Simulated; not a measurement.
# Hf30B2O64: the cost of one run

All numbers are computed with an electronic-structure code (PAW, plane waves).

**1. The starting cell**

96 atoms (30 Hf, 2 B, 64 O); a = 10.457 Å, b = 10.035 Å, c = 10.083 Å, α = 90.00°, β = 90.00°, γ = 90.00°. All atoms were shaken off their sites by about 0.02 Å along each axis. Defect site 1: (0.516, 0.634, 0.624). Defect site 2: (0.484, 0.866, 0.374). Starting moments add up to 2 μB.

Plan of the steps: (2) PBEsol relaxation at the single k point (¼, ¼, ¼), on 1 × NVIDIA GB200 with 8 threads of Arm Neoverse-V2; (3) HSE06 single point at the single k point (¼, ¼, ¼), on 1 × NVIDIA GB200 with 8 threads of Arm Neoverse-V2.

**2. Relaxing the atoms with PBEsol**

The input, in.yaml:

```yaml
crystal:
  lattice:
    - [10.456577, 0.000000, 0.000000]
    - [0.000000, 10.034553, 0.000000]
    - [0.000000, 0.000000, 10.083143]
  atoms:
    - { symbol: Hf, position: [0.016057, 0.132339, 0.121151] }
    - { symbol: Hf, position: [0.015635, 0.133031, 0.623605] }
    - { symbol: Hf, position: [0.016853, 0.634088, 0.123140] }
    - { symbol: Hf, position: [0.017440, 0.634669, 0.625599] }
    - { symbol: Hf, position: [0.518880, 0.134784, 0.123346] }
    - { symbol: Hf, position: [0.514319, 0.134203, 0.624146] }
    - { symbol: Hf, position: [0.516275, 0.635418, 0.125229] }
    - { symbol: Hf, position: [0.483426, 0.365653, 0.373729] }
    - { symbol: Hf, position: [0.483631, 0.366284, 0.876888] }
    - { symbol: Hf, position: [0.481597, 0.863043, 0.875524] }
    - { symbol: Hf, position: [0.987128, 0.363574, 0.372993] }
    - { symbol: Hf, position: [0.981878, 0.366827, 0.872454] }
    - { symbol: Hf, position: [0.982515, 0.864935, 0.372231] }
    - { symbol: Hf, position: [0.985717, 0.868739, 0.877316] }
    - { symbol: Hf, position: [0.266337, 0.364761, 0.125104] }
    - { symbol: Hf, position: [0.267258, 0.366490, 0.623265] }
    - { symbol: Hf, position: [0.267971, 0.866667, 0.119745] }
    - { symbol: Hf, position: [0.265434, 0.866197, 0.621732] }
    - { symbol: Hf, position: [0.768154, 0.368856, 0.126010] }
    - { symbol: Hf, position: [0.766388, 0.366142, 0.621643] }
    - { symbol: Hf, position: [0.764952, 0.863853, 0.121811] }
    - { symbol: Hf, position: [0.767753, 0.866667, 0.622254] }
    - { symbol: Hf, position: [0.234947, 0.133782, 0.372838] }
    - { symbol: Hf, position: [0.234428, 0.135960, 0.873788] }
    - { symbol: Hf, position: [0.233299, 0.636287, 0.374689] }
    - { symbol: Hf, position: [0.232840, 0.636346, 0.872574] }
    - { symbol: Hf, position: [0.733725, 0.134764, 0.372308] }
    - { symbol: Hf, position: [0.732944, 0.134115, 0.872675] }
    - { symbol: Hf, position: [0.734516, 0.633837, 0.376086] }
    - { symbol: Hf, position: [0.734010, 0.635527, 0.872124] }
    - { symbol: B, position: [0.517686, 0.633292, 0.624991], spin: 0.143 }
    - { symbol: B, position: [0.479923, 0.864537, 0.377377], spin: 0.143 }
    - { symbol: O, position: [0.181162, 0.034308, 0.056189] }
    - { symbol: O, position: [0.182230, 0.039340, 0.556560] }
    - { symbol: O, position: [0.182455, 0.533182, 0.056926] }
    - { symbol: O, position: [0.182340, 0.536532, 0.554254] }
    - { symbol: O, position: [0.686106, 0.031771, 0.052421] }
    - { symbol: O, position: [0.685349, 0.034688, 0.556378] }
    - { symbol: O, position: [0.680015, 0.533639, 0.057863] }
    - { symbol: O, position: [0.685975, 0.537171, 0.554022], spin: 0.143 }
    - { symbol: O, position: [0.314494, 0.468416, 0.307089] }
    - { symbol: O, position: [0.315503, 0.467361, 0.806473] }
    - { symbol: O, position: [0.322365, 0.964667, 0.302466], spin: 0.143 }
    - { symbol: O, position: [0.314408, 0.963174, 0.809720] }
    - { symbol: O, position: [0.815590, 0.466073, 0.306235] }
    - { symbol: O, position: [0.815274, 0.464563, 0.805394] }
    - { symbol: O, position: [0.813528, 0.962698, 0.305575] }
    - { symbol: O, position: [0.814756, 0.964769, 0.811180] }
    - { symbol: O, position: [0.431816, 0.465063, 0.054513] }
    - { symbol: O, position: [0.433460, 0.462486, 0.556072], spin: 0.143 }
    - { symbol: O, position: [0.433770, 0.962867, 0.056742] }
    - { symbol: O, position: [0.432377, 0.959952, 0.556277], spin: 0.143 }
    - { symbol: O, position: [0.934152, 0.462141, 0.054730] }
    - { symbol: O, position: [0.938729, 0.463039, 0.557875] }
    - { symbol: O, position: [0.934184, 0.967695, 0.056318] }
    - { symbol: O, position: [0.935530, 0.963361, 0.553906] }
    - { symbol: O, position: [0.066660, 0.036539, 0.304396] }
    - { symbol: O, position: [0.068089, 0.035656, 0.806050] }
    - { symbol: O, position: [0.066496, 0.535772, 0.303098] }
    - { symbol: O, position: [0.062554, 0.532922, 0.804025] }
    - { symbol: O, position: [0.565886, 0.036712, 0.307035], spin: 0.143 }
    - { symbol: O, position: [0.566590, 0.037501, 0.802026] }
    - { symbol: O, position: [0.565358, 0.532731, 0.304908] }
    - { symbol: O, position: [0.567693, 0.532913, 0.802554], spin: 0.143 }
    - { symbol: O, position: [0.384428, 0.227118, 0.250256] }
    - { symbol: O, position: [0.381849, 0.229655, 0.748456] }
    - { symbol: O, position: [0.383566, 0.731201, 0.247845], spin: 0.143 }
    - { symbol: O, position: [0.382931, 0.730242, 0.750012], spin: 0.143 }
    - { symbol: O, position: [0.881740, 0.229946, 0.246515] }
    - { symbol: O, position: [0.883100, 0.226328, 0.749196] }
    - { symbol: O, position: [0.884170, 0.729335, 0.249398] }
    - { symbol: O, position: [0.885825, 0.730378, 0.750030] }
    - { symbol: O, position: [0.133250, 0.269742, 0.250251] }
    - { symbol: O, position: [0.131431, 0.271874, 0.753490] }
    - { symbol: O, position: [0.133562, 0.770638, 0.251235] }
    - { symbol: O, position: [0.133708, 0.770993, 0.747810] }
    - { symbol: O, position: [0.636545, 0.269299, 0.249304] }
    - { symbol: O, position: [0.634870, 0.274397, 0.744738] }
    - { symbol: O, position: [0.633536, 0.771723, 0.248394], spin: 0.143 }
    - { symbol: O, position: [0.634984, 0.768275, 0.747757], spin: 0.143 }
    - { symbol: O, position: [0.118408, 0.273283, 0.499401] }
    - { symbol: O, position: [0.118289, 0.273818, 0.997766] }
    - { symbol: O, position: [0.120868, 0.772344, 0.498801] }
    - { symbol: O, position: [0.115824, 0.769295, 0.000636] }
    - { symbol: O, position: [0.616250, 0.268601, 0.499961] }
    - { symbol: O, position: [0.616604, 0.272808, 0.997064] }
    - { symbol: O, position: [0.615649, 0.773297, 0.497699], spin: 0.143 }
    - { symbol: O, position: [0.617682, 0.774885, 0.999312] }
    - { symbol: O, position: [0.369972, 0.227257, 0.500248] }
    - { symbol: O, position: [0.366053, 0.227425, 0.001965] }
    - { symbol: O, position: [0.365240, 0.725841, 0.501950], spin: 0.143 }
    - { symbol: O, position: [0.367936, 0.728604, 0.002497] }
    - { symbol: O, position: [0.869293, 0.231426, 0.503169] }
    - { symbol: O, position: [0.866307, 0.230720, 0.998092] }
    - { symbol: O, position: [0.863920, 0.729544, 0.499877] }
    - { symbol: O, position: [0.867336, 0.727391, 0.999974] }
  symmetry: { detect: false }
kpoints:
  mp_grid: { grid: [1, 1, 1], shift: [0.25, 0.25, 0.25] }
hamiltonian:
  xc: pbesol
magnetization:
  spin_polarized: true
scf:
  occupations: { method: fermi_dirac, width: 0.01 }
relax:
  f_tol: 0.03
  max_steps: 80
  escape_saddle: false
  adjacent_minimum: "off"
output:
  forces: true
  eigenvalues: true
  populations: true
```

Started as:

```console
dft run in.yaml --threads 8 --pin off --max-ram 118750MiB --runs-dir r --events-out ev --progress --plain --backend cuda --devices 0, --max-vram 170GiB
```

Q: Estimate wall time and peak memory on 1 × NVIDIA GB200 with 8 threads of Arm Neoverse-V2, shared host.

About 28 s, with a peak of 2.2 GiB on the host.
